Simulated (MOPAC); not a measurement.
# SiNH2Cl2F (SMILES N[Si](F)(Cl)Cl) at MNDO

What is the adiabatic ionisation energy of SiNH2Cl2F at MNDO? 

The results are computed with MOPAC 23.2.5.

3 further runs of the same task are left out: 1 that didn't finish, 2 set aside as unsound or not needed.

### 1 The system as given

The species is SiNH2Cl2F (7 atoms), meant as a singlet with charge 0. SMILES: `N[Si](F)(Cl)Cl`. All atoms were displaced at random from a relaxed shape. The run starts from this shape.

Bond lengths: N1–Si2 1.670 Å, Si2–F3 1.597 Å, Si2–Cl4 2.034 Å, Si2–Cl5 2.008 Å, N1–H6 0.986 Å, N1–H7 1.010 Å. Angles: N1–Si2–F3 115.3°, N1–Si2–Cl4 108.4°, N1–Si2–Cl5 109.9°, F3–Si2–Cl4 105.5°, F3–Si2–Cl5 105.7°, Cl4–Si2–Cl5 112.1°, Si2–N1–H6 123.6°, Si2–N1–H7 121.9°, H6–N1–H7 113.3°.

### 2 A geometry optimisation at MNDO

The input, job.mop:

```
mndo gnorm=0.02 disp cycles=300 gradients ef mullik aux(precision=6) t=10m threads=1
MNDO optimise
N[Si](F)(Cl)Cl
N     -1.060733     0.082104     0.191924
Si     0.580085    -0.071360    -0.076162
F      1.390181    -0.831038     1.071088
Cl     0.855568    -1.179600    -1.759575
Cl     1.420444     1.746245    -0.221616
H     -1.715316    -0.625960    -0.012583
H     -1.442134     0.826137     0.758467
```

Launch:

```sh
mopac job.mop
```

job.out:

```text
MOPAC v23.2.5
MNDO CALCULATION RESULTS
[...]
 *  GNORM      - EXIT WHEN GRADIENT NORM DROPS BELOW 0.020
[...]
           Empirical Formula: H2 N Si F Cl2  =     7 atoms
      MOLECULAR POINT GROUP   :   Cs
[...]
 CYCLE:     1 TIME:   0.008 TIME LEFT: 10.00M  GRAD.:    87.257 HEAT: -183.9660
[...]
 CYCLE:    78 TIME:   0.000 TIME LEFT: 10.00M  GRAD.:     0.018 HEAT: -191.4107
[...]
     SCF FIELD WAS ACHIEVED
[...]
                              SUM =       -191.41075 KCAL/MOL = FINAL HEAT OF FORMATION
          TOTAL ENERGY            =      -1517.89014 EV
          ELECTRONIC ENERGY       =      -3670.17281 EV
          CORE-CORE REPULSION     =       2152.28267 EV
          COSMO AREA              =        129.48 SQUARE ANGSTROMS
          COSMO VOLUME            =        120.36 CUBIC ANGSTROMS
          GRADIENT NORM           =          0.01836          =       0.00694 PER ATOM
          IONIZATION POTENTIAL    =         11.596147 EV
          HOMO LUMO ENERGIES (EV) =        -11.596 -1.247
          NO. OF FILLED LEVELS    =         16
          MOLECULAR WEIGHT        =        134.0124         POINT GROUP:  Cs
[...]
                             CARTESIAN COORDINATES
   1    N       -1.052410598     0.040729534     0.293681176
   2   Si        0.589063138    -0.095280059    -0.037804149
   3    F        1.291958651    -0.804180314     1.187277841
   4   Cl        0.902057518    -1.204626964    -1.801808003
   5   Cl        1.440358201     1.803160317    -0.371510605
   6    H       -1.709455091     0.451219420    -0.321113291
   7    H       -1.493802238    -0.276266694     1.120211461
           Empirical Formula: H2 N Si F Cl2  =     7 atoms
      MOLECULAR POINT GROUP   :   Cs
[...]
              NET ATOMIC CHARGES AND DIPOLE CONTRIBUTIONS
  ATOM NO.   TYPE          CHARGE      No. of ELECS.   s-Pop       p-Pop
    1          N          -0.714287        5.7143     1.50456     4.20972
    2         Si           1.719110        2.2809     0.87640     1.40449
    3          F          -0.477389        7.4774     1.86060     5.61679
    4         Cl          -0.438369        7.4384     1.98641     5.45196
    5         Cl          -0.438154        7.4382     1.98641     5.45175
    6          H           0.175604        0.8244     0.82440
    7          H           0.173485        0.8265     0.82652
 DIPOLE           X         Y         Z       TOTAL
 POINT-CHG.    -2.105    -0.191     1.196     2.429
 HYBRID        -0.684    -0.066     0.390     0.790
 SUM           -2.789    -0.256     1.586     3.218
[...]
 * JOB ENDED NORMALLY *
[...]
```

Wall time 0.18 s (1 thread of AMD EPYC 9R45 (Zen 5), shared host).

Step by step:

| step | energy from the first frame kept (eV) | largest force (eV/Å) |
| --- | --- | --- |
| 0 | 0.0000 | 2.2814 |
| 4 | -0.2149 | 0.8957 |
| 8 | -0.2297 | 0.2140 |
| 12 | -0.2324 | 0.0171 |
| 16 | -0.2326 | 0.0105 |
| 20 | -0.2326 | 0.0055 |
| 24 | -0.2326 | 0.0120 |
| 28 | -0.2328 | 0.0433 |
| 32 | -0.2346 | 0.2671 |
| 36 | -0.2421 | 0.3958 |
| 40 | -0.2541 | 0.4767 |
| 44 | -0.2670 | 0.2224 |
| 48 | -0.2841 | 0.6672 |
| 52 | -0.3021 | 0.2855 |
| 56 | -0.3166 | 0.2735 |
| 60 | -0.3210 | 0.1157 |
| 64 | -0.3219 | 0.0806 |
| 68 | -0.3226 | 0.0242 |
| 72 | -0.3228 | 0.0227 |
| 76 | -0.3228 | 0.0016 |
| 77 | -0.3228 | 0.0004 |

After the run. Bond lengths: N1–Si2 1.680 Å, Si2–F3 1.580 Å, Si2–Cl4 2.107 Å, Si2–Cl5 2.107 Å, N1–H6 0.989 Å, N1–H7 0.989 Å. Angles: N1–Si2–F3 108.5°, N1–Si2–Cl4 110.7°, N1–Si2–Cl5 110.7°, F3–Si2–Cl4 110.3°, F3–Si2–Cl5 110.3°, Cl4–Si2–Cl5 106.4°, Si2–N1–H6 124.1°, Si2–N1–H7 125.1°, H6–N1–H7 110.9°.

### 3 The doublet cation: a geometry optimisation at MNDO

The input, run.mop:

```
GNORM=0.05 CYCLES=300 DISP CHARGE=1 MNDO AUX(PRECISION=6) THREADS=1


N     -1.052411 1     0.040730 1     0.293681 1
Si     0.589063 1    -0.095280 1    -0.037804 1
F      1.291959 1    -0.804180 1     1.187278 1
Cl     0.902058 1    -1.204627 1    -1.801808 1
Cl     1.440358 1     1.803160 1    -0.371511 1
H     -1.709455 1     0.451219 1    -0.321113 1
H     -1.493802 1    -0.276267 1     1.120211 1
```

Launch:

```sh
mopac run.mop
```

run.out:

```text
MOPAC v23.2.5
MNDO CALCULATION RESULTS
[...]
 *  GNORM      - EXIT WHEN GRADIENT NORM DROPS BELOW 0.050
[...]
           Empirical Formula: H2 N Si F Cl2  =     7 atoms
      MOLECULAR POINT GROUP   :   Cs
[...]
 CYCLE:     1 TIME:   0.008 TIME LEFT:  2.00D  GRAD.:   163.084 HEAT:  57.74787
[...]
 CYCLE:    32 TIME:   0.000 TIME LEFT:  2.00D  GRAD.:     0.025 HEAT:  44.34335
[...]
     SCF FIELD WAS ACHIEVED
[...]
                              SUM =         44.34335 KCAL/MOL = FINAL HEAT OF FORMATION
          TOTAL ENERGY            =      -1507.66687 EV
          ELECTRONIC ENERGY       =      -3644.12840 EV
          CORE-CORE REPULSION     =       2136.46152 EV
          COSMO AREA              =        130.56 SQUARE ANGSTROMS
          COSMO VOLUME            =        121.81 CUBIC ANGSTROMS
          GRADIENT NORM           =          0.02504          =       0.00946 PER ATOM
          IONIZATION POTENTIAL    =         18.126988 EV
          ALPHA SOMO LUMO (EV)    =        -18.130 -7.167
          BETA  SOMO LUMO (EV)    =        -18.127 -8.685
          NO. OF ALPHA ELECTRONS  =         16
          NO. OF BETA  ELECTRONS  =         15
          MOLECULAR WEIGHT        =        134.0124         POINT GROUP:  Cs
[...]
                             CARTESIAN COORDINATES
   1    N       -1.049476589     0.060496089     0.252350614
   2   Si        0.783714967    -0.106313065    -0.088153070
   3    F        1.270505456    -0.813026951     1.213195746
   4   Cl        0.812057287    -1.269826991    -1.797760454
   5   Cl        1.374776663     1.863379496    -0.307656450
   6    H       -1.707952352     0.479828841    -0.384245164
   7    H       -1.517887493    -0.252372482     1.087955441
           Empirical Formula: H2 N Si F Cl2  =     7 atoms
      MOLECULAR POINT GROUP   :   Cs
[...]
              NET ATOMIC CHARGES AND DIPOLE CONTRIBUTIONS
  ATOM NO.   TYPE          CHARGE      No. of ELECS.   s-Pop       p-Pop
    1          N          -0.141782        5.1418     1.62024     3.52154
    2         Si           1.656361        2.3436     0.93651     1.40713
    3          F          -0.434234        7.4342     1.85481     5.57942
    4         Cl          -0.276440        7.2764     1.98794     5.28850
    5         Cl          -0.276318        7.2763     1.98794     5.28838
    6          H           0.236835        0.7632     0.76316
    7          H           0.235578        0.7644     0.76442
 DIPOLE           X         Y         Z       TOTAL
 POINT-CHG.    -6.053     0.150     1.972     6.368
 HYBRID        -0.869    -0.154     0.650     1.096
 SUM           -6.921    -0.004     2.621     7.401
[...]
                    (S**2)  =    0.757812
[...]
 * JOB ENDED NORMALLY *
[...]
```

It took 0.1 s on 1 thread of AMD EPYC 9R45 (Zen 5), shared host.

The path in brief:

| step | energy from the first frame kept (eV) | largest force (eV/Å) |
| --- | --- | --- |
| 0 | 0.0000 | 6.1369 |
| 2 | -0.3924 | 3.1102 |
| 4 | -0.5084 | 1.4800 |
| 6 | -0.5661 | 0.2816 |
| 8 | -0.5702 | 0.3192 |
| 10 | -0.5765 | 0.1105 |
| 12 | -0.5800 | 0.0636 |
| 14 | -0.5806 | 0.0457 |
| 16 | -0.5810 | 0.0313 |
| 18 | -0.5812 | 0.0201 |
| 20 | -0.5812 | 0.0078 |
| 22 | -0.5813 | 0.0060 |
| 24 | -0.5813 | 0.0030 |
| 26 | -0.5813 | 0.0044 |
| 28 | -0.5813 | 0.0027 |
| 30 | -0.5813 | 0.0022 |
| 31 | -0.5813 | 0.0006 |

After the run. Bond lengths: N1–Si2 1.872 Å, Si2–F3 1.559 Å, Si2–Cl4 2.068 Å, Si2–Cl5 2.068 Å, N1–H6 1.007 Å, N1–H7 1.008 Å. Angles: N1–Si2–F3 101.2°, N1–Si2–Cl4 102.4°, N1–Si2–Cl5 102.4°, F3–Si2–Cl4 115.5°, F3–Si2–Cl5 115.5°, Cl4–Si2–Cl5 116.4°, Si2–N1–H6 124.2°, Si2–N1–H7 125.3°, H6–N1–H7 110.5°.

### 4 Results

At MNDO:

| quantity | value |
| --- | --- |
| run 1, MNDO: total energy at the end | -55.78143 Eh |
| run 1, MNDO: dipole moment | 3.22 D |
| run 1, MNDO: HOMO energy | -11.60 eV |
| run 1, MNDO: LUMO energy | -1.25 eV |
| run 1, MNDO: HOMO–LUMO gap | 10.35 eV |
| run 1, MNDO: heat of formation | -191.4 kcal/mol |
| doublet cation: total energy at the end | -55.40574 Eh |
| doublet cation: HOMO energy (over α and β) | -18.13 eV |
| doublet cation: LUMO energy (over α and β) | -8.69 eV |
| doublet cation: heat of formation | 44.3 kcal/mol |
| doublet cation: ⟨S²⟩ | 0.758 |
| adiabatic ionisation energy (to the doublet cation, no zero-point term) | 10.223 eV |

The adiabatic ionisation energy (to the doublet cation, no zero-point term) is 10.22 eV (986 kJ/mol). The optimisation (run 1, MNDO) took 77 steps and changed the energy by -0.323 eV. Mulliken charges (run 1, MNDO) run from -0.91 on N1 to +1.98 on Si2. The optimisation (doublet cation) took 31 steps and changed the energy by -0.581 eV.
